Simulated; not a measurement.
# SVWN5/6-311+G(d,p) run of S2F2 (Difluorodisulfane)

Aim: the electronic atomisation energy of S2F2 (Difluorodisulfane) at SVWN5/6-311+G**, from 3 runs. 

The results are computed with an electronic-structure code.

35 further runs of the same task are left out: 35 set aside as unsound or not needed.

## Step 1: The molecule

S2F2 has 4 atoms, charge 0, and is taken as a singlet. As SMILES, `FSSF`. Geometry: relaxed at PBE0-D4/def2-TZVP.

Bond lengths: F1–S2 1.631 Å, S2–S3 1.890 Å, S3–F4 1.631 Å. Angles: F1–S2–S3 108.6°, S2–S3–F4 108.6°.

## Step 2: The energy at SVWN5/6-311+G(d,p)

Contents of molecule.yaml:

```yaml
crystal:
  periodic: [false, false, false]
  atoms:
    - {symbol: F, position_ang: [-1.783750, -0.199930, -0.621590]}
    - {symbol: S, position_ang: [-0.467670, 0.764150, -0.632370]}
    - {symbol: S, position_ang: [1.044990, -0.276390, -0.184720]}
    - {symbol: F, position_ang: [1.206410, -0.287820, 1.438680]}
basis:
  gaussian:
    orbitals: 6-311+G_st__st_-spherical.json
hamiltonian:
  xc: {name: SVWN5}
accuracy: high
output: {orbitals: {seedname: orbitals}}
```

The basis set 6-311+G** is read from a file made from the Basis Set Exchange's data (not shown).

Started as:

```bash
dft run molecule.yaml --threads 1 --pin off --max-ram 3480MiB --events-out events.jsonl --progress --plain --runs-dir runs
```

The log of the run:

```text
Warning: RAYON_NUM_THREADS=1 ignored (pool sized by the plan → 1); use --threads N
Functional definition: SVWN5
  name "SVWN5"
  exchange = slater_x
  correlation = vwn5_c
1776 factors; integrals over basis functions are off by at most 3.8e-9 eV
mean field evaluation 1: about -26995.3853 eV, gradient 4.1e1 eV
mean field evaluation 2: about -26979.9711 eV, gradient 1.1e2 eV
mean field evaluation 4: about -26997.6435 eV, gradient 2.8e0 eV
mean field evaluation 8: about -26997.6570 eV, gradient 2.8e-2 eV
mean field evaluation 16: about -26997.6570 eV, gradient 1.2e-5 eV
mean field -26997.65699580 eV, -992.1455949266 hartree, gradient 4.3e-8 eV, S^2 0.000000; 0 other end points of the search recorded, 0 dependent functions left out
reference -26997.65700074 eV, -992.1455951080 hartree; 25, 25 occupied and 79, 79 virtual orbitals, 1776 factors
Total energy: -26997.65700074 eV, -992.1455951080 hartree
```

Wall time 3.6 s (1 thread of Arm Neoverse V1, shared host); peak memory 0.22 GiB.

## Step 3: The F atom

Contents of molecule.yaml:

```yaml
crystal:
  periodic: [false, false, false]
  atoms:
    - symbol: F
      position_ang: [0.000000, 0.000000, 0.000000]
basis:
  gaussian:
    orbitals: 6-311+G_st__st_.json
magnetization:
  spin_polarized: true
  initial_magnetization: 1
hamiltonian:
  xc: {name: SVWN5}
accuracy: high
```

The basis set 6-311+G** is read from a file made from the Basis Set Exchange's data (not shown).

Run the same way, it converges to -99.09788 Eh (log not shown).

## Step 4: The S atom, same level

Contents of run.yaml:

```yaml
crystal:
  periodic: [false, false, false]
  atoms:
    - {symbol: S, position_ang: [0.000000, 0.000000, 0.000000]}
basis:
  gaussian:
    orbitals: 6-311+G_st__st_-spherical.json
magnetization:
  spin_polarized: true
  initial_magnetization: 2
hamiltonian:
  xc: {name: SVWN5}
accuracy: high
```

The basis set 6-311+G** is read from a file made from the Basis Set Exchange's data (not shown).

Run the same way, it converges to -396.72988 Eh (log not shown).

## Step 5: What came out

Level: SVWN5/6-311+G**.

```
                     quantity          value
       molecule: total energy  -992.14560 Eh
        molecule: HOMO energy       -7.53 eV
        molecule: LUMO energy       -3.10 eV
      molecule: HOMO–LUMO gap        4.44 eV
         F atom: total energy   -99.09788 Eh
                 F atom: ⟨S²⟩          0.751
         S atom: total energy  -396.72988 Eh
                 S atom: ⟨S²⟩          2.002
electronic atomisation energy      13.335 eV
```

What this shows: Taking the molecule apart into free atoms costs 13.34 eV (1287 kJ/mol), before zero-point energy and without spin-orbit coupling.
